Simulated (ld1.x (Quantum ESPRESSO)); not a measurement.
**A TM potential for Re, from input to tests**

Task: generate the file, and judge it by its errors in other configurations, its logarithmic derivatives, its ghosts and its cutoff.

Method: ld1.x (Quantum ESPRESSO) 7.5, PBEsol, scalar-relativistic.

### 1 The design

Typed settings, in words:

| Quantity | Value |
| --- | --- |
| element | rhenium (Re, Z = 75) |
| type | norm-conserving Troullier–Martins (Kleinman–Bylander form) |
| frozen core | [Xe] |
| valence charge | 21 |
| reference configuration | 4f14 5d5 6s2 6p0 |
| partial waves | 6s (bound): rc 2.10 bohr; 6p (bound, empty): rc 3.80 bohr; 5d (bound): rc 2.10 bohr; 4f (bound): rc 0.65 bohr |
| local potential | the f channel |
| core correction | Bessel-smoothed model core inside 0.45 bohr |

The outer shells as boxes (Hund's rule for the drawing; the calculation is spin-unpolarised):

```
[Xe] core
4f [↑↓][↑↓][↑↓][↑↓][↑↓][↑↓][↑↓]
5d [↑ ][↑ ][↑ ][↑ ][↑ ]
6s [↑↓]
6p [  ][  ][  ]
```

### 2 The generation run

File Re.in:

```
 &input
   title='Re', zed=75., rel=1, dft='PBESOL', iswitch=3,
   config='[Xe] 4f14 5d5 6s2 6p0',
   nld=4, rlderiv=4.10, eminld=-5.0, emaxld=5.0, deld=0.02
 /
 &inputp
   pseudotype=2, tm=.true., lloc=3,
   nlcc=.true., new_core_ps=.true., rcore=0.45,
   file_pseudopw='Re.UPF', file_wfcaegen='ae.wfc', file_wfcncgen='nc.wfc', file_beta='beta', file_chi='chi'
 /
4
6S  1  0   2.00   0.00  2.10  2.10  0.0
6P  2  1   0.00   0.00  3.80  3.80  0.0
5D  3  2   5.00   0.00  2.10  2.10  0.0
4F  4  3  14.00   0.00  0.65  0.65  0.0
 &test
   configts(1)='4f14 5d5 6s2 6p0'
 /
```

Run with:

```bash
$ ld1.x < Re.in > Re.out
```

Output in Re.out (without the banner and most projector matrices):

```text
     Program LD1 v.7.5
     --------------------------- All-electron run ----------------------------

     Re
     scalar relativistic calculation

     atomic number is 75.00
     dft =PBESOL   lsd =0 sic =0 latt =0  beta=0.20 tr2=1.0E-14
     Exchange-correlation= PBESOL
                           (   1   4  10   8   0   0   0)
     mesh =1275 r(mesh) = 100.23444 a.u. xmin = -7.00 dx = 0.01250
     1 Ry =  13.60569312 eV, c = 137.03599908

     n l     nl                  e(Ry)          e(Ha)          e(eV)
     1 0     1S 1( 2.00)     -5265.5459     -2632.7729    -71641.4012
     2 0     2S 1( 2.00)      -912.9627      -456.4814    -12421.4910
     2 1     2P 1( 6.00)      -796.7506      -398.3753    -10840.3439
     3 0     3S 1( 2.00)      -211.3515      -105.6757     -2875.5831
     3 1     3P 1( 6.00)      -177.0919       -88.5460     -2409.4580
     4 0     4S 1( 2.00)       -44.0818       -22.0409      -599.7640
     4 1     4P 1( 6.00)       -32.8450       -16.4225      -446.8787
     3 2     3D 1(10.00)      -138.2590       -69.1295     -1881.1096
     5 0     5S 1( 2.00)        -6.2688        -3.1344       -85.2917
     5 1     5P 1( 6.00)        -3.4567        -1.7284       -47.0313
     4 2     4D 1(10.00)       -18.7546        -9.3773      -255.1689
     4 3     4F 1(14.00)        -3.1123        -1.5562       -42.3453
     5 2     5D 1( 5.00)        -0.3968        -0.1984        -5.3984
     6 0     6S 1( 2.00)        -0.4395        -0.2198        -5.9804
     6 1     6P 1( 0.00)        -0.0945        -0.0473        -1.2860

     final scf error:  6.9E-15 reached in  26 iterations

     Etot =  -33374.768986 Ry,  -16687.384493 Ha, -454086.864870 eV

     Ekin =   36886.628512 Ry,   18443.314256 Ha,  501868.147879 eV
     Encl =  -82633.710760 Ry,  -41316.855380 Ha,-1124288.910215 eV
     Eh   =   13023.373564 Ry,    6511.686782 Ha,  177192.024134 eV
     Exc  =    -651.060302 Ry,    -325.530151 Ha,   -8858.126668 eV

     normalization and overlap integrals

     s(1S/1S) =  1.000000  <r> =   0.0180  <r2> =    0.0004  r(max) =   0.0112
     s(2S/2S) =  1.000000  <r> =   0.0762  <r2> =    0.0069  r(max) =   0.0644
     s(2P/2P) =  1.000000  <r> =   0.0684  <r2> =    0.0057  r(max) =   0.0527
     s(3S/3S) =  1.000000  <r> =   0.1975  <r2> =    0.0446  r(max) =   0.1818
     s(3P/3P) =  1.000000  <r> =   0.1979  <r2> =    0.0454  r(max) =   0.1795
     s(4S/4S) =  1.000000  <r> =   0.4406  <r2> =    0.2192  r(max) =   0.4148
     s(4P/4P) =  1.000000  <r> =   0.4687  <r2> =    0.2499  r(max) =   0.4306
     s(3D/3D) =  1.000000  <r> =   0.1793  <r2> =    0.0377  r(max) =   0.1470
     s(5S/5S) =  1.000000  <r> =   1.0353  <r2> =    1.2042  r(max) =   0.9347
     s(5P/5P) =  1.000000  <r> =   1.2079  <r2> =    1.6547  r(max) =   1.0592
     s(4D/4D) =  1.000000  <r> =   0.5001  <r2> =    0.2897  r(max) =   0.4415
     s(4F/4F) =  1.000000  <r> =   0.5806  <r2> =    0.4194  r(max) =   0.4148
     s(5D/5D) =  1.000000  <r> =   1.9310  <r2> =    4.5384  r(max) =   1.4298
     s(6S/6S) =  1.000000  <r> =   3.0571  <r2> =   10.6852  r(max) =   2.5728
     s(6P/6P) =  1.000000  <r> =   4.7027  <r2> =   26.2056  r(max) =   3.6057

     ------------------------ End of All-electron run ------------------------

     --------------------- Generating NC pseudopotential ---------------------

      Generating local pot.: lloc=3, matching radius rcloc =   0.6500

      Computing core charge for nlcc:

       r > 0.45 : true rho core
      Core charge pseudized with two Bessel functions
      Integrated core pseudo-charge :  31.03

      Wfc   6S  rcut= 2.080  Using Troullier-Martins method

      Wfc   6P  rcut= 3.791  Using Troullier-Martins method

      Wfc   5D  rcut= 2.080  Using Troullier-Martins method

     ------------------- End of pseudopotential generation -------------------

     [... the all-electron block is printed once more ...]


     Computing logarithmic derivative in   4.11147
     Computing logarithmic derivative in   4.11147
     Computing the partial wave expansion
     R is outside the sphere for l=    0 j= 0.00
     R is outside the sphere for l=    1 j= 0.00
     R is outside the sphere for l=    2 j= 0.00
       no projector for channel:   3

     ---------------------- Testing the pseudopotential ----------------------

     Re
     scalar relativistic calculation

     atomic number is 75.00   valence charge is 21.00
     dft =PBESOL   lsd =0 sic =0 latt =0  beta=0.20 tr2=1.0E-14
     mesh =1275 r(mesh) = 100.23444 xmin = -7.00 dx = 0.01250

     n l     nl             e AE (Ry)        e PS (Ry)    De AE-PS (Ry)
     4 3     4F   1(14.00)       -3.11232       -3.11171       -0.00061
     3 2     5D   1( 5.00)       -0.39678       -0.39678        0.00000
     1 0     6S   1( 2.00)       -0.43955       -0.43955       -0.00000
     2 1     6P   1( 0.00)       -0.09452       -0.09452        0.00000

     eps = 3.4E-15  iter = 22

     Etot =  -33374.768986 Ry,  -16687.384493 Ha, -454086.864870 eV
     Etotps =  -586.443407 Ry,    -293.221704 Ha,   -7978.969033 eV

     Ekin =    1013.860025 Ry,     506.930012 Ha,   13794.268369 eV
     Encl =   -1854.700274 Ry,    -927.350137 Ha,  -25234.482764 eV
     Ehrt =     434.733850 Ry,     217.366925 Ha,    5914.855355 eV
     Ecxc =    -187.034749 Ry,     -93.517374 Ha,   -2544.737394 eV
     (Ecc =    -110.770059 Ry,     -55.385030 Ha,   -1507.103434 eV)
     Epseu=       6.697740 Ry,       3.348870 Ha,      91.127400 eV

     ---------------------- End of pseudopotential test ----------------------
```

It took 4.1 s on 1 thread of Intel Xeon Platinum 8259CL at 2.50GHz, shared host. (Generation and the later configuration tests together.)

All-electron and pseudo partial waves u(r) = r·R(r), from the program's wave files:

```csv
r (bohr),6p AE,6p PS,6s AE,6s PS
0.190,-0.0481,0.0025,-0.0771,0.0374
0.380,0.1183,0.0100,0.1803,0.0734
0.570,-0.0209,0.0224,-0.1084,0.1067
0.760,-0.1620,0.0400,-0.2975,0.1376
0.950,-0.2010,0.0628,-0.2628,0.1691
1.140,-0.1602,0.0908,-0.1029,0.2071
1.330,-0.0779,0.1239,0.0911,0.2597
1.520,0.0185,0.1618,0.2698,0.3335
1.710,0.1134,0.2039,0.4135,0.4262
1.900,0.1993,0.2490,0.5187,0.5192
2.090,0.2734,0.2954,0.5887,0.5887
2.280,0.3350,0.3410,0.6295,0.6295
2.470,0.3848,0.3833,0.6470,0.6470
2.660,0.4238,0.4204,0.6466,0.6466
2.850,0.4532,0.4504,0.6329,0.6329
3.040,0.4741,0.4727,0.6097,0.6097
3.230,0.4878,0.4873,0.5799,0.5799
3.420,0.4953,0.4952,0.5459,0.5459
3.610,0.4975,0.4975,0.5095,0.5095
3.800,0.4953,0.4953,0.4721,0.4721
3.990,0.4896,0.4896,0.4348,0.4348
4.180,0.4811,0.4811,0.3985,0.3985
4.370,0.4703,0.4703,0.3636,0.3636
4.560,0.4578,0.4578,0.3305,0.3305
4.750,0.4442,0.4442,0.2996,0.2996
4.940,0.4297,0.4297,0.2709,0.2709
```

[end of part 1 of 2]
